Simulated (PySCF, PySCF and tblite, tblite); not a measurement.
# C₅H₁₃BO: a scan of pyramidal angle, part 3 of 4

PySCF and tblite. Atoms count from 0. The steps go on from the part before.

## 14. Couplings, coordinate held at -38.8: B3LYP/6-31G*+pcJ-1

Job settings and geometry (Å):

```
{"job": {"kind": "j", "xc": "B3LYP", "basis": {"default": "6-31G*", "H": "pcJ-1", "B": "pcJ-1"}, "nuclei": ["H", "B"], "every": 2, "pop": false}, "charge": 0, "multiplicity": 1}
B     -1.966859    -0.772101     0.716836
O     -1.289785     0.708440     0.247730
C     -1.005251     0.636212    -1.155608
C      0.333772    -0.064491    -1.308290
C      1.109965     0.465498    -0.099798
C      2.100598    -0.538951     0.471791
C     -0.007679     0.827060     0.894691
H     -2.973016    -0.832220     0.090393
H     -1.187892    -1.630671     0.463221
H     -2.151147    -0.624468     1.880240
H     -0.942427     1.667058    -1.532996
H     -1.831268     0.123049    -1.643254
H      0.810792     0.172168    -2.257070
H      0.205508    -1.143066    -1.233828
H      1.649734     1.374409    -0.384998
H      2.606847    -0.122723     1.339583
H      1.586029    -1.447731     0.773612
H      2.850290    -0.792240    -0.274190
H     -0.008695     0.169680     1.762223
H      0.088497     1.864025     1.238717
```

Log:

```text
coarse grid: 15664 points
cycle   1  E = -298.3910691052  dE =  6.332e-01  |g| = 5.006e-01  |ddm| = 3.477e+00
cycle   2  E = -298.3803802628  dE =  1.069e-02  |g| = 5.726e-01  |ddm| = 9.778e-01
cycle   3  E = -298.4564538060  dE = -7.607e-02  |g| = 1.052e-01  |ddm| = 5.427e-01
cycle   4  E = -298.4582587881  dE = -1.805e-03  |g| = 4.115e-02  |ddm| = 9.163e-02
cycle   5  E = -298.4586016066  dE = -3.428e-04  |g| = 8.365e-03  |ddm| = 3.609e-02
cycle   6  E = -298.4586164616  dE = -1.485e-05  |g| = 2.433e-03  |ddm| = 9.984e-03
cycle   7  E = -298.4586180370  dE = -1.575e-06  |g| = 3.876e-04  |ddm| = 2.568e-03
final grid: 148296 points
cycle   8  E = -298.4193604513  dE = -8.141e-05  |g| = 7.948e-03  |ddm| = 3.452e-02
cycle   9  E = -298.4193496367  dE =  1.081e-05  |g| = 1.077e-02  |ddm| = 1.441e-02
cycle  10  E = -298.4193753646  dE = -2.573e-05  |g| = 1.367e-03  |ddm| = 8.502e-03
cycle  11  E = -298.4193757173  dE = -3.527e-07  |g| = 4.047e-04  |ddm| = 1.424e-03
cycle  12  E = -298.4193757496  dE = -3.228e-08  |g| = 8.220e-05  |ddm| = 3.836e-04
cycle  13  E = -298.4193757512  dE = -1.538e-09  |g| = 2.223e-05  |ddm| = 9.127e-05
cycle  14  E = -298.4193757513  dE = -1.160e-10  |g| = 4.926e-06  |ddm| = 2.079e-05
converged SCF energy = -298.4193757513

Indirect spin-spin couplings (Hz)
  i      j    bonds     total        FC       PSO       DSO        SD
  0 B    7 H    1    115.673   115.606    -0.902     0.738     0.231
  0 B    8 H    1    119.576   119.507    -0.997     0.832     0.233
  0 B    9 H    1    116.936   116.883    -0.918     0.741     0.230
  0 B   10 H    3      2.101     2.277     0.396    -0.594     0.022
  0 B   11 H    3      1.136     1.039    -0.162     0.277    -0.018
  0 B   12 H    4      0.348     0.500     0.287    -0.427    -0.012
  0 B   18 H    3      2.184     2.051    -0.277     0.433    -0.023
  0 B   19 H    3      1.893     2.053     0.336    -0.502     0.006
  7 H    8 H    2     -5.744    -5.880     1.333    -1.198         -
  7 H    9 H    2     -8.830    -8.901     1.389    -1.318         -
  7 H   11 H    4     -0.164    -0.669    -1.526     2.031         -
  7 H   12 H    5     -0.309    -0.017     0.775    -1.068         -
  7 H   13 H    5      0.262     0.173    -0.049     0.137         -
  7 H   14 H    5     -0.350    -0.013     1.016    -1.353         -
  7 H   15 H    6     -0.199     0.005     0.736    -0.939         -
  7 H   18 H    4      0.761     0.830     0.988    -1.057         -
  7 H   19 H    4      1.112     1.473     1.185    -1.546         -
  8 H    9 H    2     -6.672    -6.814     1.321    -1.179         -
  8 H   10 H    4     -0.830    -0.294     1.208    -1.744         -
  8 H   11 H    4      0.251     0.128    -0.299     0.422         -
  8 H   12 H    5      0.304     0.640     0.638    -0.974         -
  8 H   13 H    5      0.381    -0.275    -2.183     2.839         -
  8 H   14 H    5     -0.327     0.100     0.883    -1.311         -
  8 H   15 H    6     -0.196    -0.025     0.223    -0.394         -
  8 H   16 H    6      0.486     0.043    -1.568     2.011         -
  8 H   18 H    4      0.347    -0.015    -1.020     1.383         -
  8 H   19 H    4     -0.362     0.127     1.141    -1.630         -
  9 H   10 H    4      1.207     1.602     1.238    -1.632         -
  9 H   11 H    4      0.385     0.507     0.990    -1.112         -
  9 H   12 H    5     -0.466    -0.110     1.082    -1.437         -
  9 H   13 H    5     -0.151    -0.130     0.512    -0.533         -
  9 H   14 H    5     -0.281     0.057     0.934    -1.271         -
  9 H   17 H    6     -0.241    -0.009     0.658    -0.890         -
  9 H   18 H    4     -0.328    -0.840    -1.531     2.043         -
  9 H   19 H    4     -0.371    -0.150     0.410    -0.631         -
 10 H   11 H    2    -11.426   -10.982     1.593    -2.038         -
 10 H   12 H    3      5.747     5.636    -0.086     0.197         -
 10 H   13 H    3     12.857    13.771     1.679    -2.593         -
 10 H   15 H    5     -0.337    -0.008     0.824    -1.152         -
 10 H   16 H    5     -0.297     0.106     0.955    -1.359         -
 10 H   17 H    5     -0.249     0.035     0.729    -1.013         -
 10 H   18 H    4     -1.139    -0.418     1.507    -2.228         -
 10 H   19 H    4     -0.153    -0.145    -0.131     0.123         -
 11 H   12 H    3      0.045     0.377     0.701    -1.033         -
 11 H   13 H    3      7.983     7.916    -0.209     0.276         -
 11 H   14 H    4     -1.240    -0.632     1.247    -1.856         -
 11 H   16 H    5     -0.295    -0.069     0.514    -0.740         -
 11 H   17 H    5     -0.293     0.019     0.791    -1.103         -
 11 H   19 H    4     -1.311    -0.616     1.494    -2.188         -
 12 H   13 H    2    -13.083   -12.749     1.734    -2.069         -
 12 H   14 H    3      9.382     9.185    -0.257     0.454         -
 12 H   15 H    4     -1.081    -0.617     1.059    -1.523         -
 12 H   16 H    4     -0.553    -0.190     0.775    -1.138         -
 12 H   17 H    4     -0.158    -0.255    -0.293     0.389         -
 12 H   18 H    4     -1.234    -0.606     1.399    -2.027         -
 12 H   19 H    4     -0.805    -0.345     1.059    -1.519         -
 13 H   14 H    3     10.698    11.511     1.644    -2.457         -
 13 H   15 H    4     -0.286     0.169     1.007    -1.462         -
 13 H   16 H    4      0.157    -0.383    -1.326     1.866         -
 13 H   17 H    4     -0.198    -0.289    -0.293     0.385         -
 13 H   18 H    4     -0.362    -0.209     0.156    -0.309         -
 13 H   19 H    4     -1.028    -0.365     1.409    -2.072         -
 14 H   15 H    3      4.107     4.160     0.194    -0.247         -
 14 H   16 H    3     12.776    13.663     1.828    -2.715         -
 14 H   17 H    3      3.250     3.308     0.216    -0.273         -
 14 H   18 H    3      7.021     7.736     1.355    -2.070         -
 14 H   19 H    3     11.917    11.592    -0.554     0.879         -
 15 H   16 H    2    -13.620   -13.125     2.005    -2.500         -
 15 H   17 H    2    -14.366   -13.863     2.108    -2.611         -
 15 H   18 H    4      0.153    -0.132    -0.691     0.976         -
 15 H   19 H    4     -0.287    -0.274     0.011    -0.025         -
 16 H   17 H    2    -13.768   -13.258     2.012    -2.522         -
 16 H   18 H    4      0.192    -0.308    -1.243     1.744         -
 16 H   19 H    4     -0.606    -0.160     0.942    -1.388         -
 17 H   19 H    4     -0.161     0.291     1.087    -1.539         -
 18 H   19 H    2    -12.315   -11.944     1.473    -1.845         -
```

It took 59 s on 1 thread of Intel Xeon Platinum 8259CL at 2.50GHz, shared host; peak memory 1.2 GiB.

This run: HOMO -7.69 eV, LUMO 0.75 eV; dipole 5.02 D.

## 15. Couplings, coordinate held at 0.3: B3LYP/6-31G*+pcJ-1

Job settings and geometry (Å):

```
{"job": {"kind": "j", "xc": "B3LYP", "basis": {"default": "6-31G*", "H": "pcJ-1", "B": "pcJ-1"}, "nuclei": ["H", "B"], "every": 2, "pop": false}, "charge": 0, "multiplicity": 1}
B     -2.366128    -0.622321     0.863999
O     -1.094244     0.106997     0.156805
C     -0.895169     0.261453    -1.228555
C      0.609166     0.057218    -1.415205
C      1.216404     0.537348    -0.081362
C      2.224623    -0.457173     0.482259
C     -0.012666     0.700250     0.838737
H     -3.195840     0.219116     1.007943
H     -2.676538    -1.473608     0.095451
H     -1.926182    -1.037619     1.886395
H     -1.200741     1.270312    -1.545354
H     -1.509688    -0.476693    -1.743002
H      0.991391     0.608506    -2.271769
H      0.824555    -1.001327    -1.560114
H      1.708713     1.503845    -0.214248
H      2.631862    -0.093456     1.422814
H      1.747670    -1.418396     0.659236
H      3.047705    -0.598825    -0.214598
H      0.098864     0.186869     1.794545
H     -0.225973     1.762075     1.029057
```

Log:

```text
coarse grid: 15664 points
cycle   1  E = -298.3915651885  dE =  6.684e-01  |g| = 5.114e-01  |ddm| = 3.480e+00
cycle   2  E = -298.3723466134  dE =  1.922e-02  |g| = 6.174e-01  |ddm| = 1.022e+00
cycle   3  E = -298.4593570473  dE = -8.701e-02  |g| = 1.050e-01  |ddm| = 5.898e-01
cycle   4  E = -298.4612398042  dE = -1.883e-03  |g| = 3.565e-02  |ddm| = 8.960e-02
cycle   5  E = -298.4615037242  dE = -2.639e-04  |g| = 7.943e-03  |ddm| = 3.132e-02
cycle   6  E = -298.4615180987  dE = -1.437e-05  |g| = 2.183e-03  |ddm| = 9.203e-03
cycle   7  E = -298.4615193868  dE = -1.288e-06  |g| = 3.395e-04  |ddm| = 2.329e-03
final grid: 148296 points
cycle   8  E = -298.4210338873  dE = -7.169e-05  |g| = 7.433e-03  |ddm| = 2.872e-02
cycle   9  E = -298.4210278403  dE =  6.047e-06  |g| = 9.075e-03  |ddm| = 1.349e-02
cycle  10  E = -298.4210475779  dE = -1.974e-05  |g| = 8.627e-04  |ddm| = 7.503e-03
cycle  11  E = -298.4210477064  dE = -1.284e-07  |g| = 3.954e-04  |ddm| = 1.024e-03
cycle  12  E = -298.4210477367  dE = -3.029e-08  |g| = 8.868e-05  |ddm| = 3.650e-04
cycle  13  E = -298.4210477384  dE = -1.697e-09  |g| = 1.693e-05  |ddm| = 8.162e-05
cycle  14  E = -298.4210477384  dE = -6.412e-11  |g| = 5.114e-06  |ddm| = 1.686e-05
converged SCF energy = -298.4210477384

Indirect spin-spin couplings (Hz)
  i      j    bonds     total        FC       PSO       DSO        SD
  0 B    7 H    1    115.022   114.899    -0.792     0.704     0.211
  0 B    8 H    1    113.552   113.439    -0.818     0.731     0.200
  0 B    9 H    1    113.634   113.521    -0.822     0.735     0.201
  0 B   10 H    3     -0.018     0.094     0.222    -0.343     0.008
  0 B   11 H    3      1.085     1.038    -0.039     0.098    -0.013
  0 B   18 H    3      1.042     1.000    -0.051     0.108    -0.015
  0 B   19 H    3     -0.095     0.005     0.179    -0.282     0.003
  7 H    8 H    2     -7.276    -7.349     1.487    -1.413         -
  7 H    9 H    2     -7.513    -7.588     1.474    -1.399         -
  7 H   13 H    5     -0.218     0.018     0.814    -1.051         -
  7 H   15 H    6     -0.167    -0.006     0.548    -0.709         -
  7 H   17 H    6     -0.231     0.005     0.728    -0.964         -
  8 H    9 H    2     -8.955    -9.017     1.417    -1.356         -
  8 H   10 H    4     -0.410    -0.139     0.649    -0.919         -
  8 H   12 H    5     -0.258     0.044     0.720    -1.022         -
  8 H   14 H    5     -0.289     0.051     0.933    -1.273         -
  8 H   15 H    6     -0.197    -0.010     0.534    -0.721         -
  8 H   17 H    6     -0.189     0.009     0.497    -0.695         -
  8 H   18 H    4      0.402     0.529     0.730    -0.857         -
  8 H   19 H    4     -0.446    -0.104     1.206    -1.548         -
  9 H   10 H    4     -0.273     0.083     1.213    -1.569         -
  9 H   11 H    4      0.296     0.449     0.851    -1.003         -
  9 H   16 H    6      0.187     0.049    -0.518     0.657         -
  9 H   17 H    6     -0.199     0.025     0.504    -0.729         -
  9 H   19 H    4     -0.257    -0.058     0.458    -0.656         -
 10 H   11 H    2    -10.756   -10.319     1.602    -2.039         -
 10 H   12 H    3      6.810     6.663    -0.159     0.306         -
 10 H   13 H    3     11.572    12.430     1.631    -2.490         -
 10 H   14 H    4     -0.261    -0.219     0.025    -0.067         -
 10 H   15 H    5     -0.243     0.128     0.920    -1.292         -
 10 H   16 H    5     -0.335     0.075     0.955    -1.365         -
 10 H   17 H    5     -0.197     0.137     0.852    -1.186         -
 10 H   18 H    4     -1.244    -0.545     1.462    -2.161         -
 10 H   19 H    4      0.198     0.054    -0.462     0.606         -
 11 H   12 H    3      0.301     0.720     0.863    -1.282         -
 11 H   13 H    3      9.428     9.289    -0.263     0.403         -
 11 H   14 H    4     -1.359    -0.742     1.332    -1.949         -
 11 H   16 H    5     -0.187    -0.039     0.257    -0.404         -
 11 H   17 H    5     -0.323    -0.032     0.712    -1.004         -
 11 H   19 H    4     -1.300    -0.611     1.450    -2.138         -
 12 H   13 H    2    -13.141   -12.809     1.761    -2.093         -
 12 H   14 H    3     10.821    10.583    -0.342     0.580         -
 12 H   15 H    4     -0.803    -0.335     1.088    -1.556         -
 12 H   16 H    4     -0.587    -0.151     0.954    -1.389         -
 12 H   17 H    4     -0.328    -0.314    -0.029     0.016         -
 12 H   18 H    4     -1.139    -0.497     1.431    -2.073         -
 12 H   19 H    4     -0.704    -0.364     0.732    -1.073         -
 13 H   14 H    3      6.898     7.627     1.498    -2.226         -
 13 H   18 H    4     -0.418    -0.065     0.679    -1.032         -
 13 H   19 H    4     -1.008    -0.365     1.446    -2.090         -
 14 H   15 H    3      4.157     4.195     0.194    -0.232         -
 14 H   16 H    3     13.408    14.304     1.840    -2.736         -
 14 H   17 H    3      3.350     3.430     0.272    -0.352         -
 14 H   18 H    3      2.721     3.286     1.129    -1.694         -
 14 H   19 H    3      9.920     9.601    -0.530     0.849         -
 15 H   16 H    2    -13.502   -13.017     2.006    -2.491         -
 15 H   17 H    2    -14.206   -13.703     2.098    -2.600         -
 15 H   18 H    4      0.206    -0.181    -0.896     1.283         -
 15 H   19 H    4     -0.348    -0.180     0.344    -0.513         -
 16 H   17 H    2    -13.673   -13.181     2.015    -2.507         -
 16 H   19 H    4     -0.663    -0.156     1.081    -1.589         -
 17 H   18 H    4      0.216     0.663     1.040    -1.487         -
 17 H   19 H    4      1.007     1.478     1.148    -1.619         -
 18 H   19 H    2    -10.983   -10.606     1.493    -1.869         -
```

Wall time 59 s (1 thread of Intel Xeon Platinum 8259CL at 2.50GHz, shared host); peak memory 1.1 GiB.

This run: HOMO -7.12 eV, LUMO 0.64 eV; dipole 5.88 D.

## 16. Couplings, coordinate held at 39.2: B3LYP/6-31G*+pcJ-1

Job settings and geometry (Å):

```
{"job": {"kind": "j", "xc": "B3LYP", "basis": {"default": "6-31G*", "H": "pcJ-1", "B": "pcJ-1"}, "nuclei": ["H", "B"], "every": 2, "pop": false}, "charge": 0, "multiplicity": 1}
B     -2.418771    -0.341413     0.826360
O     -0.872818    -0.522977     0.238800
C     -0.847519    -0.100274    -1.123895
C      0.628131     0.182878    -1.416307
C      1.208523     0.538341    -0.031431
C      2.309411    -0.426538     0.397001
C     -0.026015     0.432969     0.875879
H     -2.716156     0.800103     0.647681
H     -3.060713    -1.106124     0.186177
H     -2.326571    -0.636099     1.971428
H     -1.456819     0.801581    -1.241180
H     -1.273894    -0.897992    -1.732340
H      0.740353     0.991855    -2.135349
H      1.120065    -0.702823    -1.817372
H      1.601566     1.557207    -0.016179
H      2.697427    -0.148454     1.374411
H      1.922273    -1.441307     0.455462
H      3.131314    -0.406859    -0.315314
H      0.199176     0.068001     1.877866
H     -0.546171     1.392817     0.953511
```

Log:

```text
coarse grid: 15664 points
cycle   1  E = -298.3933570775  dE =  6.533e-01  |g| = 4.956e-01  |ddm| = 3.483e+00
cycle   2  E = -298.3814556754  dE =  1.190e-02  |g| = 5.733e-01  |ddm| = 9.594e-01
cycle   3  E = -298.4575343451  dE = -7.608e-02  |g| = 1.161e-01  |ddm| = 5.446e-01
cycle   4  E = -298.4598701442  dE = -2.336e-03  |g| = 3.764e-02  |ddm| = 9.684e-02
cycle   5  E = -298.4601616335  dE = -2.915e-04  |g| = 8.063e-03  |ddm| = 3.174e-02
cycle   6  E = -298.4601757575  dE = -1.412e-05  |g| = 2.505e-03  |ddm| = 9.193e-03
cycle   7  E = -298.4601774164  dE = -1.659e-06  |g| = 3.398e-04  |ddm| = 2.516e-03
final grid: 148296 points
cycle   8  E = -298.4214862599  dE = -8.149e-05  |g| = 8.035e-03  |ddm| = 3.259e-02
cycle   9  E = -298.4214761558  dE =  1.010e-05  |g| = 1.074e-02  |ddm| = 1.392e-02
cycle  10  E = -298.4215013220  dE = -2.517e-05  |g| = 1.302e-03  |ddm| = 7.959e-03
cycle  11  E = -298.4215016416  dE = -3.196e-07  |g| = 4.127e-04  |ddm| = 1.345e-03
cycle  12  E = -298.4215016760  dE = -3.440e-08  |g| = 9.071e-05  |ddm| = 4.032e-04
cycle  13  E = -298.4215016779  dE = -1.909e-09  |g| = 2.060e-05  |ddm| = 9.278e-05
cycle  14  E = -298.4215016780  dE = -1.006e-10  |g| = 5.143e-06  |ddm| = 1.990e-05
converged SCF energy = -298.4215016780

Indirect spin-spin couplings (Hz)
  i      j    bonds     total        FC       PSO       DSO        SD
  0 B    7 H    1    117.915   117.822    -0.893     0.786     0.199
  0 B    8 H    1    114.849   114.734    -0.835     0.728     0.221
  0 B    9 H    1    114.939   114.824    -0.836     0.730     0.222
  0 B   10 H    3      1.589     1.553    -0.182     0.241    -0.022
  0 B   11 H    3      0.083     0.160     0.013    -0.072    -0.019
  0 B   12 H    4     -0.239    -0.134     0.278    -0.386     0.003
  0 B   13 H    4     -0.244    -0.150     0.298    -0.413     0.020
  0 B   14 H    4     -0.219    -0.119     0.271    -0.375     0.004
  0 B   18 H    3      0.089     0.160    -0.005    -0.046    -0.019
  0 B   19 H    3      1.636     1.599    -0.184     0.242    -0.022
  7 H    8 H    2     -6.863    -6.966     1.395    -1.291         -
  7 H    9 H    2     -6.891    -6.995     1.393    -1.289         -
  7 H   10 H    4     -0.471    -1.006    -1.644     2.178         -
  7 H   11 H    4     -0.386    -0.203     0.535    -0.717         -
  7 H   15 H    6     -0.197    -0.006     0.548    -0.739         -
  7 H   16 H    6     -0.172     0.024     0.631    -0.827         -
  7 H   18 H    4     -0.353    -0.190     0.481    -0.644         -
  7 H   19 H    4     -0.451    -0.990    -1.659     2.198         -
  8 H    9 H    2     -8.930    -9.001     1.474    -1.403         -
  8 H   10 H    4      0.574     0.498    -0.095     0.171         -
  8 H   11 H    4      0.355     0.107    -0.877     1.126         -
  8 H   12 H    5     -0.315    -0.048     0.742    -1.010         -
  8 H   13 H    5     -0.239    -0.030     0.538    -0.747         -
  8 H   14 H    5     -0.157     0.144     0.927    -1.228         -
  8 H   15 H    6     -0.205    -0.006     0.634    -0.833         -
  8 H   18 H    4     -0.296    -0.073     1.004    -1.228         -
  9 H   11 H    4     -0.324    -0.090     1.030    -1.264         -
  9 H   12 H    5     -0.171     0.139     0.942    -1.252         -
  9 H   13 H    5     -0.166     0.112     0.818    -1.096         -
  9 H   14 H    5     -0.293    -0.034     0.733    -0.993         -
  9 H   17 H    6     -0.247     0.003     0.645    -0.896         -
  9 H   18 H    4      0.390     0.118    -0.940     1.212         -
  9 H   19 H    4      0.564     0.489    -0.087     0.161         -
 10 H   11 H    2    -11.607   -11.197     1.536    -1.946         -
 10 H   12 H    3      8.527     8.344    -0.278     0.462         -
 10 H   13 H    3     11.394    12.236     1.568    -2.411         -
 10 H   14 H    4     -0.420    -0.252     0.283    -0.451         -
 10 H   15 H    5     -0.322     0.081     0.974    -1.378         -
 10 H   16 H    5     -0.386     0.041     0.954    -1.382         -
 10 H   17 H    5     -0.259     0.120     0.930    -1.310         -
 10 H   18 H    4     -1.162    -0.488     1.352    -2.026         -
 10 H   19 H    4      0.223    -0.219    -1.175     1.617         -
 11 H   12 H    3      0.669     1.114     0.913    -1.358         -
 11 H   13 H    3      9.505     9.364    -0.247     0.388         -
 11 H   14 H    4     -1.284    -0.658     1.373    -1.999         -
 11 H   15 H    5     -0.162     0.260     0.967    -1.388         -
 11 H   17 H    5     -0.314    -0.035     0.653    -0.932         -
 11 H   18 H    4      0.993     1.665     1.551    -2.223         -
 11 H   19 H    4     -1.132    -0.448     1.374    -2.058         -
 12 H   13 H    2    -13.423   -13.098     1.772    -2.096         -
 12 H   14 H    3     11.294    11.054    -0.360     0.600         -
 12 H   15 H    4     -0.229     0.245     1.125    -1.599         -
 12 H   16 H    4     -0.647    -0.160     1.072    -1.558         -
 12 H   17 H    4     -0.464    -0.338     0.230    -0.355         -
 12 H   18 H    4     -1.240    -0.595     1.405    -2.050         -
 12 H   19 H    4     -0.412    -0.225     0.322    -0.509         -
 13 H   14 H    3      3.609     4.248     1.332    -1.972         -
 13 H   15 H    4      0.329     0.791     1.068    -1.529         -
 13 H   19 H    4     -1.050    -0.407     1.413    -2.056         -
 14 H   15 H    3      4.233     4.253     0.174    -0.195         -
 14 H   16 H    3     13.996    14.891     1.834    -2.729         -
 14 H   17 H    3      3.363     3.462     0.311    -0.410         -
 14 H   18 H    3      0.537     0.936     0.858    -1.257         -
 14 H   19 H    3      7.774     7.518    -0.417     0.673         -
 15 H   16 H    2    -13.592   -13.128     1.982    -2.446         -
 15 H   17 H    2    -14.110   -13.616     2.091    -2.585         -
 15 H   18 H    4      0.221    -0.202    -0.985     1.409         -
 15 H   19 H    4     -0.422    -0.120     0.609    -0.911         -
 16 H   17 H    2    -13.662   -13.189     2.002    -2.475         -
 16 H   19 H    4     -0.831    -0.274     1.145    -1.702         -
 17 H   19 H    4      1.639     2.135     1.195    -1.691         -
 18 H   19 H    2    -11.550   -11.177     1.445    -1.818         -
```

It took 59 s on 1 thread of Intel Xeon Platinum 8259CL at 2.50GHz, shared host; peak memory 1.1 GiB.

This run: HOMO -7.72 eV, LUMO 0.73 eV; dipole 5.43 D.

(Part 3 of 4 ends here.)
